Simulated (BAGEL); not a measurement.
# GeH2BrCl (SMILES [Cl][GeH2][Br]) at HF/STO-3G (density fitting with qzvpp-jkfit)

Aim: the vertical ionisation energy of GeH2BrCl at HF/STO-3G (density fitting with qzvpp-jkfit), from 2 runs. 

The calculation is run with BAGEL 1.2.2.

## Step 1: Starting point

The species is GeH2BrCl (5 atoms), meant as a singlet with charge 0. SMILES: `[Cl][GeH2][Br]`. Geometry: relaxed at PBE0-D4/def2-TZVP.

Bond lengths: Cl1–Ge2 2.141 Å, Ge2–Br3 2.293 Å, Ge2–H4 1.529 Å, Ge2–H5 1.529 Å. Angles: Cl1–Ge2–Br3 108.7°, Cl1–Ge2–H4 108.0°, Cl1–Ge2–H5 108.0°, Br3–Ge2–H4 108.3°, Br3–Ge2–H5 108.3°, H4–Ge2–H5 115.4°.

## Step 2: A single-point energy at HF/STO-3G (density fitting with qzvpp-jkfit)

input.json reads:

```json
{ "bagel": [

{
  "title": "molecule",
  "basis": "sto-3g",
  "df_basis": "qzvpp-jkfit",
  "angstrom": "true",
  "geometry": [
    { "atom": "Cl", "xyz": [   -1.724600,    0.413900,    1.007300 ] },
    { "atom": "Ge", "xyz": [    0.005200,    0.029700,   -0.194800 ] },
    { "atom": "Br", "xyz": [    1.631600,   -0.892800,    1.133200 ] },
    { "atom": "H", "xyz": [   -0.380900,   -0.993400,   -1.263200 ] },
    { "atom": "H", "xyz": [    0.518600,    1.369000,   -0.723800 ] }
  ]
},
{
  "title": "hf"
},
{
  "title": "print",
  "file": "orbitals.molden",
  "orbitals": "true"
}

]}
```

Launch:

```sh
$ BAGEL_NUM_THREADS=1 BAGEL input.json > input.out
```

What it wrote:

```text
* using 1 threads per process

  ===============================================================
  ===============================================================

  *** Geometry ***

  { "atom" : "Cl", "xyz" : [     -3.259022,      0.782158,      1.903521 ] },
  { "atom" : "Ge", "xyz" : [      0.009827,      0.056125,     -0.368119 ] },
  { "atom" : "Br", "xyz" : [      3.083277,     -1.687147,      2.141438 ] },
  { "atom" : "H", "xyz" : [     -0.719797,     -1.877254,     -2.387102 ] },
  { "atom" : "H", "xyz" : [      0.980012,      2.587035,     -1.367784 ] },

  Number of auxiliary basis functions:      696

  Since a DF basis is specified, we compute 2- and 3-index integrals:
    o Being stored without compression. Storage requirement is 0.012 GB

  Number of basis functions:       47
  Number of electrons      :       86

    * METHOD: MOLECULE                             0.87

  *** RHF ***

  === Nuclear Repulsion ===
   520.4430931462

      * DIIS with orbital gradients will be used.

  === RHF iteration (sto-3g) ===
      0      -5052.22035971          0.00625403           0.19
      1      -5052.27639411          0.00097595           0.23
      2      -5052.27791772          0.00030850           0.23
      3      -5052.27811667          0.00004026           0.23
      4      -5052.27811983          0.00000596           0.24
      5      -5052.27811989          0.00000079           0.24
      6      -5052.27811989          0.00000021           0.23
      7      -5052.27811989          0.00000002           0.23
      8      -5052.27811989          0.00000001           0.22
    * SCF iteration converged.

    * Permanent dipole moment:
           (   -0.358076,    -0.109122,     1.075106) a.u.

    * METHOD: HF                                   2.49

    * METHOD: PRINT                                0.01

  ===============================================================
```

It took 3.9 s on 1 thread of Intel Xeon at 2.50GHz (Skylake/Cascade Lake), shared host.

## Step 3: The doublet cation at the same level

input.json reads:

```json
{ "bagel" : [

{
  "title" : "molecule",
  "basis" : "sto-3g",
  "df_basis" : "qzvpp-jkfit",
  "angstrom" : true,
  "geometry" : [
    { "atom" : "Cl", "xyz" : [   -1.724600,    0.413900,    1.007300 ] },
    { "atom" : "Ge", "xyz" : [    0.005200,    0.029700,   -0.194800 ] },
    { "atom" : "Br", "xyz" : [    1.631600,   -0.892800,    1.133200 ] },
    { "atom" : "H", "xyz" : [   -0.380900,   -0.993400,   -1.263200 ] },
    { "atom" : "H", "xyz" : [    0.518600,    1.369000,   -0.723800 ] }
  ]
},
{ "title" : "uhf", "charge" : 1, "nopen" : 1 },
{ "title" : "print", "file" : "orbitals.molden", "orbitals" : true }

]}
```

Launch:

```sh
$ BAGEL_NUM_THREADS=1 BAGEL input.json > input.out
```

What it wrote:

```text
* using 1 threads per process

  ===============================================================
  ===============================================================

  *** Geometry ***

  { "atom" : "Cl", "xyz" : [     -3.259022,      0.782158,      1.903521 ] },
  { "atom" : "Ge", "xyz" : [      0.009827,      0.056125,     -0.368119 ] },
  { "atom" : "Br", "xyz" : [      3.083277,     -1.687147,      2.141438 ] },
  { "atom" : "H", "xyz" : [     -0.719797,     -1.877254,     -2.387102 ] },
  { "atom" : "H", "xyz" : [      0.980012,      2.587035,     -1.367784 ] },

  Number of auxiliary basis functions:      696

  Since a DF basis is specified, we compute 2- and 3-index integrals:
    o Being stored without compression. Storage requirement is 0.012 GB

  Number of basis functions:       47
  Number of electrons      :       86

    * METHOD: MOLECULE                             0.97

  *** Open-shell HF ***

  === Nuclear Repulsion ===
   520.4430931462

      * DIIS with orbital gradients will be used.

  === UHF iteration (sto-3g) ===
      0      -5051.82788245          0.01701331           0.46
      1      -5051.94776404          0.00610897           0.46
      2      -5051.96778115          0.00278999           0.44
      3      -5051.97599348          0.00168255           0.36
      4      -5051.97991802          0.00050135           0.38
      5      -5051.98005006          0.00025324           0.38
      6      -5051.98017684          0.00003575           0.45
      7      -5051.98020495          0.00001269           0.43
      8      -5051.98021477          0.00000585           0.37
      9      -5051.98021774          0.00000098           0.42
     10      -5051.98021776          0.00000018           0.38
     11      -5051.98021776          0.00000005           0.42
     12      -5051.98021776          0.00000001           0.36
     13      -5051.98021776          0.00000001           0.42
    * SCF iteration converged.

    * S^2 (UHF) is 0.7523

    * Permanent dipole moment:
           (   -1.649426,     0.480340,     0.647036) a.u.

    * METHOD: UHF                                  6.31

    * METHOD: PRINT                                0.01

  ===============================================================
```

Run time: 7.8 s. Hardware: 1 thread of Intel Xeon at 2.50GHz (Skylake/Cascade Lake), shared host.

## Step 4: Results

Level: HF/STO-3G (density fitting with qzvpp-jkfit).

| quantity | value |
| --- | --- |
| singlet GeH2BrCl: total energy | -5052.27812 Eh |
| singlet GeH2BrCl: dipole moment | 2.89 D |
| singlet GeH2BrCl: HOMO energy | -8.97 eV |
| singlet GeH2BrCl: LUMO energy | 7.48 eV |
| singlet GeH2BrCl: HOMO–LUMO gap | 16.45 eV |
| doublet cation: total energy | -5051.98022 Eh |
| doublet cation: ⟨S²⟩ | 0.752 |
| vertical ionisation energy (to the doublet cation) | 8.106 eV |

**Reading.** The vertical ionisation energy comes to 8.11 eV (187 kcal/mol). The negative HOMO energy of the first species, 8.97 eV, lies 0.87 eV above that difference. In a minimal basis such a difference can be off by several eV, whatever the method.
